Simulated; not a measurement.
# AcN (WC type): from the first guess to the electronic structure, part 2 of 4

Aim: bring AcN (WC type) to zero pressure, then compute its bands, density of states and charges. The start comes from a prototype table, not from a measured structure.

DFT PBEsol, scalar-relativistic, plane waves, PAW.

## Step 5: Stepping to 21.753 Å³/atom, shape and atoms relaxed (PBEsol, 6×6×6 mesh)

Input file input.yaml:

```yaml
crystal:
  lattice:
    - [3.8172221646, 1.0e-10, 0.0]
    - [-1.9086110824, 3.3058113664, 0.0]
    - [0.0, 0.0, 3.4476527927]
  atoms:
    - { symbol: Ac, position: [0.0, 0.0, 0.0] }
    - { symbol: "N", position: [0.6666666667, 0.3333333333, 0.5] }
basis:
  ecutwfc: 600
  ecutrho_ratio: 5
kpoints:
  mp_grid: { grid: [6, 6, 6] }
hamiltonian:
  xc: pbesol
scf:
  occupations: { method: gaussian, width: 0.05 }
output:
  forces: true
  stress: true
  eigenvalues: true
relax:
  f_tol: 0.04
  max_steps: 40
  cell: { stress_tol: 0.4, fix: [volume] }
```

Run with:

```bash
> dft run input.yaml --threads 4 --pin off --max-ram 4096MiB --backend cpu --events-out ev --progress --plain --runs-dir out
```

The program printed:

```text
Warning: RAYON_NUM_THREADS=4 ignored (pool sized by the plan → 4); use --threads N
Engine: dft, aarch64-unknown-linux-gnu
Pseudopotentials: kind: paw
Pseudopotential: Ac, paw, valence charge 21, recommended cutoff 590 eV (normal), Ac.paw
Pseudopotential: N, paw, valence charge 5, recommended cutoff 420 eV (normal), N.paw
Functional definition: PBEsol
  exchange = pbesol_x
  correlation = pbesol_c
Crystal: 2 atoms, lattice volume = 43.506 Å³
Basis set: ecut = 600 eV, 1447 PW (Γ), exchange–correlation on 72×72×64 points (8 copies of the dense FFT grid, shifted against one another)
Bands: 17, of which v1, the nominal top of the filled ones, is band 13 counted from 1 (12 counted from 0)
Symmetry: 12 space group operations
Space group: P-6m2 (ITA 187), of the structure as read, at distance tolerance 3.5e-5 Å
k-points: 28 of 216 (time reversal used)
Non-local potential: Ac, projectors of the file, l = 0: 3, l = 1: 3, l = 2: 3, l = 3: 3
Non-local potential: N, projectors of the file, l = 0: 2, l = 1: 2, l = 2: 1
PAW form: soft (Blöchl's): semilocal exchange-correlation on the pseudo side does not see the compensation charge
PAW frozen core: Ac, regenerated for the run's functional, and the local potential with it (the file was generated under x = pbe(κ = 0.804, μ = 0.2195149727645171), c = pbe(β = 0.06672455060314922))
PAW frozen core: N, regenerated for the run's functional, and the local potential with it (the file was generated under x = pbe(κ = 0.804, μ = 0.2195149727645171), c = pbe(β = 0.06672455060314922))
PAW one-centre angular grid: Ac, 590 points (default); XC on 64 Gauss nodes
PAW one-centre angular grid: N, 110 points (default); XC on 64 Gauss nodes
Initial density: superposition of atomic densities (chi_scale 0.1, normalization cell, long waves kept (reshape's long-wave potential 0.00 eV rms))
Initial wavefunctions: pseudopotential atomic-orbital guess
Functional: x = pbesol(κ = 0.804, μ = 0.12345679012345678), c = pbesol(β = 0.046)
SCF iter   1: F=—  HF=-16238.697470 eV  |F-HF|=—  |Δ(HF+E_count)|=         —  Δρ=3.85e-2  dr2=5.53e-1  ethr=3.10e-3  ⟨swp⟩=10.2  Hψ=3475  notcnv=0
preconditioner: auto → none  [insulator: Δε(μ)=0.184 eV  Ē_g=12.149 eV  σ=0.050 eV  W_gap=0.50  n_scr=8 (ndim 8)  ℏωp=21.1 eV  f_vac=0.000  D(μ)=0.21/eV (n_scr^D=0)  ε∞_Penn≈4.0]
SCF iter   2: F=—  HF=-16238.580698 eV  |F-HF|=—  |Δ(HF+E_count)|=   1.17e-1  Δρ=1.57e-2  dr2=1.05e-1  ethr=2.13e-3  ⟨swp⟩=2.9  Hψ=866  notcnv=0
SCF iter   3: F=—  HF=-16238.573535 eV  |F-HF|=—  |Δ(HF+E_count)|=   7.16e-3  Δρ=5.04e-3  dr2=9.87e-3  ethr=4.03e-4  ⟨swp⟩=2.1  Hψ=672  notcnv=0
SCF iter   4: F=—  HF=-16238.572586 eV  |F-HF|=—  |Δ(HF+E_count)|=   9.49e-4  Δρ=9.38e-4  dr2=2.57e-4  ethr=3.79e-5  ⟨swp⟩=2.1  Hψ=693  notcnv=0
SCF iter   5: F=—  HF=-16238.572669 eV  |F-HF|=—  |Δ(HF+E_count)|=   8.28e-5  Δρ=1.89e-4  dr2=6.70e-6  ethr=9.88e-7  ⟨swp⟩=2.0  Hψ=597  notcnv=0
SCF iter   6: F=—  HF=-16238.572679 eV  |F-HF|=—  |Δ(HF+E_count)|=   1.08e-5  Δρ=2.99e-5  dr2=2.16e-7  ethr=2.58e-8  ⟨swp⟩=2.4  Hψ=747  notcnv=0
SCF iter   7: F=-16238.572679 eV  HF=-16238.572679 eV  |F-HF|=3.79e-9  |Δ(HF+E_count)|=   5.12e-8  Δρ=4.18e-6  dr2=6.86e-9  ethr=3.85e-10  ⟨swp⟩=7.5  Hψ=2770  notcnv=0
SCF 1 converged in 7 iterations: F = -16238.572679 eV  dr2 = 6.86e-9
relax step   1: F+E_penalty+E_count = -16238.57267940 eV  Δ(F+E_penalty+E_count) = +0.000e0 eV  max|allowed force component| = 3.701e-17 eV/Å  Δτ_max = 0.0000 Å  P = -9.834 GPa  Ω = 43.506 Å³  fix = [volume]  reactions: volume -9.834 GPa  (7 SCF iters, dr2 threshold 1.00e-7 eV, accepted)
[... 13 lines left out ...]
relax step   2: F+E_penalty+E_count = -16238.56965417 eV  Δ(F+E_penalty+E_count) = +3.025e-3 eV  max|allowed force component| = 1.850e-16 eV/Å  Δτ_max = 0.0000 Å  P = -9.971 GPa  Ω = 43.506 Å³  energy of the carried Pulay correction = -4.007e-7 eV  fix = [volume]  (6 SCF iters, dr2 threshold 2.00e-7 eV, rejected (line search))
[... 9 lines left out ...]
relax step   3: F+E_penalty+E_count = -16238.57285508 eV  Δ(F+E_penalty+E_count) = -1.757e-4 eV  max|allowed force component| = 1.665e-16 eV/Å  Δτ_max = 0.0000 Å  P = -9.860 GPa  Ω = 43.506 Å³  energy of the carried Pulay correction = -7.620e-8 eV  fix = [volume]  reactions: volume -9.860 GPa  (6 SCF iters, accepted)
[... 15 lines left out ...]
relax step   4: F+E_penalty+E_count = -16238.57285503 eV  Δ(F+E_penalty+E_count) = +5.023e-8 eV  max|allowed force component| = 1.850e-16 eV/Å  Δτ_max = 0.0000 Å  P = -9.860 GPa  Ω = 43.506 Å³  fix = [volume]  reactions: volume -9.860 GPa  stress off target by 2.55e-3 GPa on what of the cell is left free  SCF on the basis re-selected at this cell (its energy is not comparable with the rows above)  (7 SCF iters)
basis re-selected at this cell: Δ(F+E_penalty+E_count) = +5.023e-8 eV, ΔP = -0.000 GPa vs the last step (what re-selecting the basis moved, of the pressure what is left beyond the Pulay correction that the steps carried, after the strain that the cell walked since its last selection, with what the two solves' SCF thresholds leave and, on support functions, any second-order correction that the steps lacked; it is no measure of the basis error at this ecutwfc). This SCF's stress stands 2.55e-3 GPa from its target on what of the cell is left free (relax.cell.stress_tol is 4.00e-1 GPa) and its largest allowed force component is 1.85e-16 eV/Å (relax.f_tol is 4.00e-2 eV/Å): within both
SCF converged after 7 iterations
Free energy (F): -16238.572855 eV
Harris-Foulkes:  -16238.572855 eV  (|F-HF|=5.46e-12)
Internal energy: -16238.572594 eV  (E = F + TS)
E sigma→0 (E₀):  -16238.572724 eV
Entropy (-TS):   -0.000261 eV (-0.131 meV/atom)
Fermi energy:    13.826251 eV
--- Per-component energies (eV) ---
  E_band       = -565.229823
  E_kinetic    = 523.259330
  E_local      = -3268.598913  (includes V_loc(G=0)·N_el)
  E_nonlocal   = 679.851936
  E_hartree    = 1127.627320
  E_xc         = -673.074910
  E_vxc        = -299.528195  (∫ρ·V_xc dr)
  E_paw        = -11600.647381  (= ΣΔE_a)
  E_vpaw       = -455.469297  (= ΣTr[D̂ρ^β])
  E_aug_tail   = 0.000678  (compensation charges beyond the density's cutoff)
  E_ewald      = -3027.256561
  E_core_change = 0.265908  (= ΣΔE_core)
  E_smearing   = -0.000261  (= −TS)
  E_closure    = -0.000000  (closes the sum)
  Σ components = -16238.572855   (vs F -16238.572855, Δ=0.00e0)
--- Forces (eV/Å), atoms counted from 1 ---
  atom   1  Ac     0.00000000     0.00000000    -0.00000000
  atom   2  N     -0.00000000    -0.00000000     0.00000000
  max |Σ_I F_I| component: 1.11e-16 eV/Å
--- Stress (GPa, compression-positive) ---
       -9.858571       0.000000      -0.000000
        0.000000      -9.858571       0.000000
       -0.000000       0.000000      -9.862395
  P = ⅓ Tr σ = -9.8598 GPa (-98.598 kbar)
--- Band table (eV; the first three rows and the last of 28) ---
  k-point 0: bands = ["-59.7532", "-59.7524", "-59.7524", "-59.7351", "-59.7351", "-20.8459", "0.0322", "0.0322", "0.3498", "1.5174", "12.2946", "12.2946", "13.4570", "13.7013", "14.7284", "18.3412", "18.3412"]
  k-point 1: bands = ["-59.7524", "-59.7524", "-59.7523", "-59.7352", "-59.7352", "-20.8026", "-0.7709", "0.1007", "0.1007", "2.3676", "12.2265", "12.3547", "12.3547", "14.6205", "15.7105", "17.7616", "17.7616"]
  k-point 2: bands = ["-59.7524", "-59.7524", "-59.7506", "-59.7356", "-59.7356", "-20.7143", "-2.0327", "0.2423", "0.2423", "3.1984", "10.8013", "12.4402", "12.4402", "15.6541", "17.0787", "17.0787", "17.9872"]
  k-point 27: bands = ["-59.7519", "-59.7519", "-59.7493", "-59.7359", "-59.7359", "-20.5452", "-1.5266", "-0.8305", "-0.7162", "1.8015", "10.3299", "12.3103", "13.8262", "16.7738", "18.1888", "18.2171", "18.5397"]
--- Relaxed structure (3 steps of the walk, 2 accepted, 1 SCFs on fresh bases) ---
  F+E_penalty+E_count = -16238.57285503 eV   max|allowed force component| = 1.850e-16 eV/Å   (the final SCF, on the basis selected at the relaxed cell)
  cell:  # Å, volume = 43.5060 Å³
    - [3.8136983565465568, 1.0763560829714384e-10, 0.0]
    - [-1.9068491783664936, 3.302759659086464, 0.0]
    - [0.0, 0.0, 3.454026909514004]
  atoms:
    - { symbol: Ac, position: [-3.700743415524894e-17, -7.767855776021956e-35, 0.0] }
    - { symbol: N, position: [0.6666666666666665, 0.3333333333333333, 0.5] }
```

It took 4.5 s on 4 threads of Arm Neoverse V2, shared host; peak memory 0.45 GiB.

Step by step:

| step | energy from step 1 (meV/atom) | largest force component (eV/Å) | pressure (GPa) | volume (Å³/atom) |
| --- | --- | --- | --- | --- |
| 1 | 0.0 | 0.000 | -9.83 | 21.753 |
| 2 | 1.5 | 0.000 | -9.97 | 21.753 |
| 3 | -0.1 | 0.000 | -9.86 | 21.753 |
| 4 | -0.1 | 0.000 | -9.86 | 21.753 |

Step 1 is the start. Step 2 was tried and not accepted. Step 4 repeats the geometry before it on a plane-wave basis chosen anew for the final cell, which leaves the energy as it was.

Result: volume 21.753 Å³/atom, pressure -9.86 GPa, no gap.

## Step 6: Stepping to 20.665 Å³/atom, shape and atoms relaxed (PBEsol, 6×6×6 mesh)

Edit input.yaml of step 5 so:

```diff
@@ -2,5 +2,5 @@
   lattice:
-    - [3.8172221646, 1.0e-10, 0.0]
-    - [-1.9086110824, 3.3058113664, 0.0]
-    - [0.0, 0.0, 3.4476527927]
+    - [3.7490469116, 1.0e-10, 0.0]
+    - [-1.8745234559, 3.2467698654, 0.0]
+    - [0.0, 0.0, 3.3954727687]
   atoms:
```

Run with:

```bash
> dft run input.yaml --threads 4 --pin off --max-ram 4096MiB --backend cpu --events-out ev --progress --plain --runs-dir out
```

The program printed:

```text
Warning: RAYON_NUM_THREADS=4 ignored (pool sized by the plan → 4); use --threads N
Engine: dft, aarch64-unknown-linux-gnu
Pseudopotentials: kind: paw
Pseudopotential: Ac, paw, valence charge 21, recommended cutoff 590 eV (normal), Ac.paw
Pseudopotential: N, paw, valence charge 5, recommended cutoff 420 eV (normal), N.paw
Functional definition: PBEsol
  exchange = pbesol_x
  correlation = pbesol_c
Crystal: 2 atoms, lattice volume = 41.331 Å³
Basis set: ecut = 600 eV, 1387 PW (Γ), exchange–correlation on 72×72×64 points (8 copies of the dense FFT grid, shifted against one another)
Bands: 17, of which v1, the nominal top of the filled ones, is band 13 counted from 1 (12 counted from 0)
Symmetry: 12 space group operations
Space group: P-6m2 (ITA 187), of the structure as read, at distance tolerance 3.5e-5 Å
k-points: 28 of 216 (time reversal used)
Non-local potential: Ac, projectors of the file, l = 0: 3, l = 1: 3, l = 2: 3, l = 3: 3
Non-local potential: N, projectors of the file, l = 0: 2, l = 1: 2, l = 2: 1
PAW form: soft (Blöchl's): semilocal exchange-correlation on the pseudo side does not see the compensation charge
PAW frozen core: Ac, regenerated for the run's functional, and the local potential with it (the file was generated under x = pbe(κ = 0.804, μ = 0.2195149727645171), c = pbe(β = 0.06672455060314922))
PAW frozen core: N, regenerated for the run's functional, and the local potential with it (the file was generated under x = pbe(κ = 0.804, μ = 0.2195149727645171), c = pbe(β = 0.06672455060314922))
PAW one-centre angular grid: Ac, 590 points (default); XC on 64 Gauss nodes
PAW one-centre angular grid: N, 110 points (default); XC on 64 Gauss nodes
Initial density: superposition of atomic densities (chi_scale 0.1, normalization cell, long waves kept (reshape's long-wave potential 0.00 eV rms))
Initial wavefunctions: pseudopotential atomic-orbital guess
Functional: x = pbesol(κ = 0.804, μ = 0.12345679012345678), c = pbesol(β = 0.046)
SCF iter   1: F=—  HF=-16238.799883 eV  |F-HF|=—  |Δ(HF+E_count)|=         —  Δρ=3.75e-2  dr2=5.25e-1  ethr=3.10e-3  ⟨swp⟩=10.0  Hψ=3385  notcnv=0
preconditioner: auto → none  [insulator: Δε(μ)=0.247 eV  Ē_g=12.292 eV  σ=0.050 eV  W_gap=0.50  n_scr=8 (ndim 8)  ℏωp=21.6 eV  f_vac=0.000  D(μ)=0.21/eV (n_scr^D=0)  ε∞_Penn≈4.1]
SCF iter   2: F=—  HF=-16238.687407 eV  |F-HF|=—  |Δ(HF+E_count)|=   1.12e-1  Δρ=1.71e-2  dr2=8.38e-2  ethr=2.02e-3  ⟨swp⟩=2.7  Hψ=842  notcnv=0
SCF iter   3: F=—  HF=-16238.682926 eV  |F-HF|=—  |Δ(HF+E_count)|=   4.48e-3  Δρ=2.00e-3  dr2=1.04e-3  ethr=3.22e-4  ⟨swp⟩=2.9  Hψ=758  notcnv=0
SCF iter   4: F=—  HF=-16238.683240 eV  |F-HF|=—  |Δ(HF+E_count)|=   3.14e-4  Δρ=4.40e-4  dr2=2.90e-5  ethr=3.99e-6  ⟨swp⟩=2.8  Hψ=896  notcnv=0
SCF iter   5: F=—  HF=-16238.683261 eV  |F-HF|=—  |Δ(HF+E_count)|=   2.11e-5  Δρ=5.71e-5  dr2=4.65e-7  ethr=1.12e-7  ⟨swp⟩=2.8  Hψ=773  notcnv=0
SCF iter   6: F=-16238.683261 eV  HF=-16238.683261 eV  |F-HF|=5.37e-8  |Δ(HF+E_count)|=   1.27e-7  Δρ=1.25e-5  dr2=7.16e-8  ethr=3.85e-10  ⟨swp⟩=8.9  Hψ=2886  notcnv=0
SCF 1 converged in 6 iterations: F = -16238.683261 eV  dr2 = 7.16e-8
relax step   1: F+E_penalty+E_count = -16238.68326135 eV  Δ(F+E_penalty+E_count) = +0.000e0 eV  max|allowed force component| = 2.220e-16 eV/Å  Δτ_max = 0.0000 Å  P = -6.230 GPa  Ω = 41.331 Å³  fix = [volume]  reactions: volume -6.230 GPa  (6 SCF iters, dr2 threshold 1.00e-7 eV, accepted)
[... 13 lines left out ...]
relax step   2: F+E_penalty+E_count = -16238.67967811 eV  Δ(F+E_penalty+E_count) = +3.583e-3 eV  max|allowed force component| = 1.966e-16 eV/Å  Δτ_max = 0.0000 Å  P = -6.405 GPa  Ω = 41.331 Å³  energy of the carried Pulay correction = -1.761e-7 eV  fix = [volume]  (6 SCF iters, dr2 threshold 2.00e-7 eV, rejected (line search))
[... 9 lines left out ...]
relax step   3: F+E_penalty+E_count = -16238.68346380 eV  Δ(F+E_penalty+E_count) = -2.025e-4 eV  max|allowed force component| = 7.401e-17 eV/Å  Δτ_max = 0.0000 Å  P = -6.263 GPa  Ω = 41.331 Å³  energy of the carried Pulay correction = -3.318e-8 eV  fix = [volume]  reactions: volume -6.263 GPa  (6 SCF iters, accepted)
[... 16 lines left out ...]
relax step   4: F+E_penalty+E_count = -16238.68346327 eV  Δ(F+E_penalty+E_count) = +5.279e-7 eV  max|allowed force component| = 5.551e-17 eV/Å  Δτ_max = 0.0000 Å  P = -6.263 GPa  Ω = 41.331 Å³  fix = [volume]  reactions: volume -6.263 GPa  stress off target by 4.32e-3 GPa on what of the cell is left free  SCF on the basis re-selected at this cell (its energy is not comparable with the rows above)  (7 SCF iters)
basis re-selected at this cell: Δ(F+E_penalty+E_count) = +5.279e-7 eV, ΔP = -0.000 GPa vs the last step (what re-selecting the basis moved, of the pressure what is left beyond the Pulay correction that the steps carried, after the strain that the cell walked since its last selection, with what the two solves' SCF thresholds leave and, on support functions, any second-order correction that the steps lacked; it is no measure of the basis error at this ecutwfc). This SCF's stress stands 4.32e-3 GPa from its target on what of the cell is left free (relax.cell.stress_tol is 4.00e-1 GPa) and its largest allowed force component is 5.55e-17 eV/Å (relax.f_tol is 4.00e-2 eV/Å): within both
SCF converged after 7 iterations
Free energy (F): -16238.683463 eV
Harris-Foulkes:  -16238.683463 eV  (|F-HF|=1.82e-12)
Internal energy: -16238.683198 eV  (E = F + TS)
E sigma→0 (E₀):  -16238.683331 eV
Entropy (-TS):   -0.000265 eV (-0.132 meV/atom)
Fermi energy:    14.730020 eV
--- Per-component energies (eV) ---
  E_band       = -541.184924
  E_kinetic    = 525.717830
  E_local      = -3189.905379  (includes V_loc(G=0)·N_el)
  E_nonlocal   = 680.221938
  E_hartree    = 1099.580077
  E_xc         = -673.942930
  E_vxc        = -300.685296  (∫ρ·V_xc dr)
  E_paw        = -11600.839111  (= ΣΔE_a)
  E_vpaw       = -455.694824  (= ΣTr[D̂ρ^β])
  E_aug_tail   = 0.000655  (compensation charges beyond the density's cutoff)
  E_ewald      = -3079.782185
  E_core_change = 0.265908  (= ΣΔE_core)
  E_smearing   = -0.000265  (= −TS)
  E_closure    = 0.000000  (closes the sum)
  Σ components = -16238.683463   (vs F -16238.683463, Δ=0.00e0)
--- Forces (eV/Å), atoms counted from 1 ---
  atom   1  Ac    -0.00000000    -0.00000000    -0.00000000
  atom   2  N      0.00000000    -0.00000000     0.00000000
  max |Σ_I F_I| component: 3.70e-17 eV/Å
--- Stress (GPa, compression-positive) ---
       -6.261114       0.000000      -0.000000
        0.000000      -6.261114      -0.000000
       -0.000000      -0.000000      -6.267596
  P = ⅓ Tr σ = -6.2633 GPa (-62.633 kbar)
--- Band table (eV; the first three rows and the last of 28) ---
  k-point 0: bands = ["-58.7141", "-58.7140", "-58.7140", "-58.6953", "-58.6953", "-19.8912", "1.0621", "1.0621", "1.3756", "2.2219", "13.0331", "13.0331", "14.2548", "14.5452", "15.6899", "19.3197", "19.3197"]
  k-point 1: bands = ["-58.7140", "-58.7140", "-58.7130", "-58.6955", "-58.6955", "-19.8397", "0.0409", "1.1410", "1.1410", "3.2519", "13.0673", "13.0908", "13.0908", "15.4274", "16.6521", "18.7300", "18.7300"]
  k-point 2: bands = ["-58.7140", "-58.7140", "-58.7108", "-58.6959", "-58.6959", "-19.7340", "-1.3414", "1.3048", "1.3048", "4.1576", "11.5677", "13.1673", "13.1673", "16.4940", "18.0222", "18.0222", "18.9367"]
  k-point 27: bands = ["-58.7134", "-58.7134", "-58.7091", "-58.6963", "-58.6963", "-19.5236", "-0.7040", "0.0359", "0.1836", "2.4809", "10.9365", "13.1776", "14.7302", "17.7986", "19.1045", "19.1475", "19.6629"]
--- Relaxed structure (3 steps of the walk, 2 accepted, 1 SCFs on fresh bases) ---
  F+E_penalty+E_count = -16238.68346327 eV   max|allowed force component| = 5.551e-17 eV/Å   (the final SCF, on the basis selected at the relaxed cell)
  cell:  # Å, volume = 41.3307 Å³
    - [3.7453207268841058, 1.076278990000919e-10, 6.901688676347246e-20]
    - [-1.8726603635352612, 3.2435428947482214, -3.450844338344997e-20]
    - [6.250787603106155e-20, 4.034984886653182e-33, 3.4022323780702926]
  atoms:
    - { symbol: Ac, position: [-3.7007434155248937e-17, -3.163644728815994e-33, -3.781368262157304e-35] }
    - { symbol: N, position: [0.6666666666666665, 0.33333333333333326, 0.4999999999999999] }
```

Run time: 4.4 s. Hardware: 4 threads of Arm Neoverse V2, shared host; peak memory 0.44 GiB.

The steps of the relaxation:

| step | energy from step 1 (meV/atom) | largest force component (eV/Å) | pressure (GPa) | volume (Å³/atom) |
| --- | --- | --- | --- | --- |
| 1 | 0.0 | 0.000 | -6.23 | 20.665 |
| 2 | 1.8 | 0.000 | -6.40 | 20.665 |
| 3 | -0.1 | 0.000 | -6.26 | 20.665 |
| 4 | -0.1 | 0.000 | -6.26 | 20.665 |

Step 1 is the start. Step 2 was tried and not accepted. Step 4 repeats the geometry before it on a plane-wave basis chosen anew for the final cell, which leaves the energy as it was.

Read off: volume 20.665 Å³/atom, pressure -6.26 GPa, no gap.

(Part 2 of 4 ends here.)
